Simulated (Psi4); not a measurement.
**wB97X/6-31G(d) (spherical functions) run of GaSiH4OF (SMILES [F][GaH][O][SiH3])**

Wanted: energy and gradient of GaSiH4OF. Input form: a QCSchema input.

Program for the calculation: Psi4 1.11.

1 further run of the same task is left out (set aside as unsound or not needed).

## (1) Starting point

GaSiH4OF has 8 atoms, charge 0, and is taken as a singlet. As SMILES, `[F][GaH][O][SiH3]`. One bond was lengthened or shortened from a relaxed shape.

Bond lengths: F1–Ga2 1.751 Å, Ga2–O3 1.763 Å, O3–Si4 1.885 Å, Ga2–H5 1.537 Å, Si4–H6 1.485 Å, Si4–H7 1.487 Å, Si4–H8 1.487 Å. Angles: F1–Ga2–O3 113.0°, Ga2–O3–Si4 138.2°, F1–Ga2–H5 121.9°, O3–Ga2–H5 125.1°, O3–Si4–H6 108.0°, O3–Si4–H7 111.0°, O3–Si4–H8 111.0°, H6–Si4–H7 109.1°, H6–Si4–H8 109.1°, H7–Si4–H8 108.7°.

## (2) Energy and gradient at wB97X/6-31G(d) (spherical functions)

fgah4osi.json reads:

```json
{
  "schema_name": "qcschema_input",
  "schema_version": 1,
  "molecule": {
    "schema_name": "qcschema_molecule",
    "schema_version": 2,
    "symbols": ["F", "Ga", "O", "Si", "H", "H", "H", "H"],
    "geometry": [1.9811473, 3.05684177, 3.39103227, 2.86327145, 2.58100873, 0.23764629, 0.97033279, 0.32203012, -1.31476372, -1.80053105, -1.78730297, -0.56521708, 5.07273923, 4.02475949, -0.97291227, -2.43302239, -3.2450377, -2.87843083, -1.16898458, -3.5797082, 1.50592275, -4.03891165, -0.27174262, 0.2056022],
    "molecular_charge": 0,
    "molecular_multiplicity": 1,
    "fix_symmetry": "c1",
    "fix_com": true,
    "fix_orientation": true
  },
  "driver": "gradient",
  "model": {
    "method": "wb97x",
    "basis": "6-31G*"
  },
  "keywords": {
    "reference": "rks",
    "puream": true,
    "e_convergence": 1e-09,
    "d_convergence": 1e-08,
    "scf_type": "pk",
    "dft_radial_points": 99,
    "dft_spherical_points": 590
  }
}
```

The run is started by

```bash
$ psi4 --qcschema fgah4osi.json -n 1 --memory 2200MB
```

stdout:

```text
[...]
  Running in c1 symmetry.
[...]
  Nuclear repulsion =  338.897794324210338
[...]
  Multiplicity = 1
[...]
  Nalpha       = 33
  Nbeta        = 33
[...]
    Number of basis functions: 86
[...]
   @RKS iter   1: -2389.84054573352705   -2.65993e+00   3.37122e-02 ADIIS/DIIS
[...]
   @RKS iter  13: -2391.58620533336671   -1.50067e-11   5.37854e-09 DIIS
[...]
    Orbital Energies [Eh]
    ---------------------
    Doubly Occupied:
       1A   -372.396834     2A    -66.164687     3A    -45.993858
       4A    -40.752914     5A    -40.747801     6A    -40.747551
       7A    -24.695281     8A    -19.201513     9A     -5.645553
      10A     -5.419990    11A     -3.937867    12A     -3.927550
      13A     -3.926093    14A     -3.777297    15A     -3.774577
      16A     -3.774537    17A     -1.237031    18A     -1.065403
      19A     -0.973004    20A     -0.972566    21A     -0.971021
      22A     -0.965852    23A     -0.949515    24A     -0.670134
      25A     -0.581303    26A     -0.502598    27A     -0.498575
      28A     -0.484171    29A     -0.472512    30A     -0.469937
      31A     -0.442690    32A     -0.404233    33A     -0.403014
[...]
  @RKS Final Energy: -2391.58620533336671
   => Energetics <=
    Nuclear Repulsion Energy =            338.8977943242103379
    One-Electron Energy =               -4006.1647108586216746
    Two-Electron Energy =                1365.3309458765813815
    DFT Exchange-Correlation Energy =     -89.6502346755370780
    Empirical Dispersion Energy =           0.0000000000000000
    VV10 Nonlocal Energy =                  0.0000000000000000
    Total Energy =                      -2391.5862053333667063
[...]
 Multipole Moments:
 ------------------------------------------------------------------------------------
     Multipole            Electronic (a.u.)      Nuclear  (a.u.)        Total (a.u.)
 ------------------------------------------------------------------------------------
 L = 1.  Multiply by 2.5417464519 to convert [e a0] to [Debye]
 Dipole X            :        -86.6110912           86.5787889           -0.0323024
 Dipole Y            :        -82.1945653           82.0051169           -0.1894483
 Dipole Z            :        -17.7277740           17.3153584           -0.4124156
 Magnitude           :                                                    0.4549953
[...]
  -Total Gradient:
     Atom            X                  Y                   Z
    ------   -----------------  -----------------  -----------------
       1       -0.000465476900    -0.001339319529    -0.002347844693
       2        0.006393087761     0.004591971076    -0.002492931005
       3        0.058228470675     0.047179360381    -0.008501048041
       4       -0.053950305276    -0.043006555423     0.009728839381
       5       -0.001736803546    -0.001180174912     0.000848258971
       6       -0.003193188492    -0.002728483922     0.000089369888
       7       -0.002130858225    -0.002225927912     0.001447317586
       8       -0.002995415252    -0.001229455137     0.001054359586
[...]
```

The result, in JSON:

```text
{
 "driver": "gradient",
 "model": {
  "method": "wb97x",
  "basis": "6-31G*"
 },
 "success": true,
 "return_result": [-0.0004654768999593946, -0.0013393195290919736, -0.002347844693244547, 0.006393087761428322, 0.004591971076197458, -0.0024929310046172973, 0.058228470674594156, 0.047179360381439876, -0.008501048041098816, -0.053950305275658625, -0.04300655542294716, 0.009728839381252128, -0.0017368035463942721, -0.0011801749120673027, 0.000848258971019332, -0.0031931884915407834, -0.0027284839220467205, 8.936988786027722e-05, -0.0021308582252666415, -0.0022259279116909753, 0.0014473175862216026, -0.0029954152520212107, -0.001229455136827165, 0.0010543595856428375],
 "properties": {
  "calcinfo_nbasis": 86,
  "calcinfo_nmo": 86,
  "calcinfo_nalpha": 33,
  "calcinfo_nbeta": 33,
  "calcinfo_natom": 8,
  "nuclear_repulsion_energy": 338.89779432421034,
  "return_energy": -2391.5862053333667,
  "return_gradient": [-0.0004654768999593946, -0.0013393195290919736, -0.002347844693244547, 0.006393087761428322, 0.004591971076197458, -0.0024929310046172973, 0.058228470674594156, 0.047179360381439876, -0.008501048041098816, -0.053950305275658625, -0.04300655542294716, 0.009728839381252128, -0.0017368035463942721, -0.0011801749120673027, 0.000848258971019332, -0.0031931884915407834, -0.0027284839220467205, 8.936988786027722e-05, -0.0021308582252666415, -0.0022259279116909753, 0.0014473175862216026, -0.0029954152520212107, -0.001229455136827165, 0.0010543595856428375],
  "scf_one_electron_energy": -4006.1647108586217,
  "scf_two_electron_energy": 1365.3309458765814,
  "scf_xc_energy": -89.65023467553708,
  "scf_dipole_moment": [-0.032302362044987376, -0.18944834813952127, -0.4124155672330474],
  "scf_total_energy": -2391.5862053333667,
  "scf_total_gradient": [-0.0004654768999593946, -0.0013393195290919736, -0.002347844693244547, 0.006393087761428322, 0.004591971076197458, -0.0024929310046172973, 0.058228470674594156, 0.047179360381439876, -0.008501048041098816, -0.053950305275658625, -0.04300655542294716, 0.009728839381252128, -0.0017368035463942721, -0.0011801749120673027, 0.000848258971019332, -0.0031931884915407834, -0.0027284839220467205, 8.936988786027722e-05, -0.0021308582252666415, -0.0022259279116909753, 0.0014473175862216026, -0.0029954152520212107, -0.001229455136827165, 0.0010543595856428375],
  "scf_iterations": 13
 }
}
```

It took 46 s on 1 thread of Intel Xeon Platinum 8259CL at 2.50GHz (Skylake/Cascade Lake), shared host; peak memory 1.2 GiB.

## (3) What came out

Level: wB97X/6-31G* (spherical functions).

| quantity | value |
| --- | --- |
| total energy | -2391.58621 Eh |
| dipole moment | 1.16 D |
| HOMO energy | -10.97 eV |
| LUMO energy | 1.25 eV |
| HOMO–LUMO gap | 12.21 eV |
| largest force on an atom | 3.878 eV/Å |
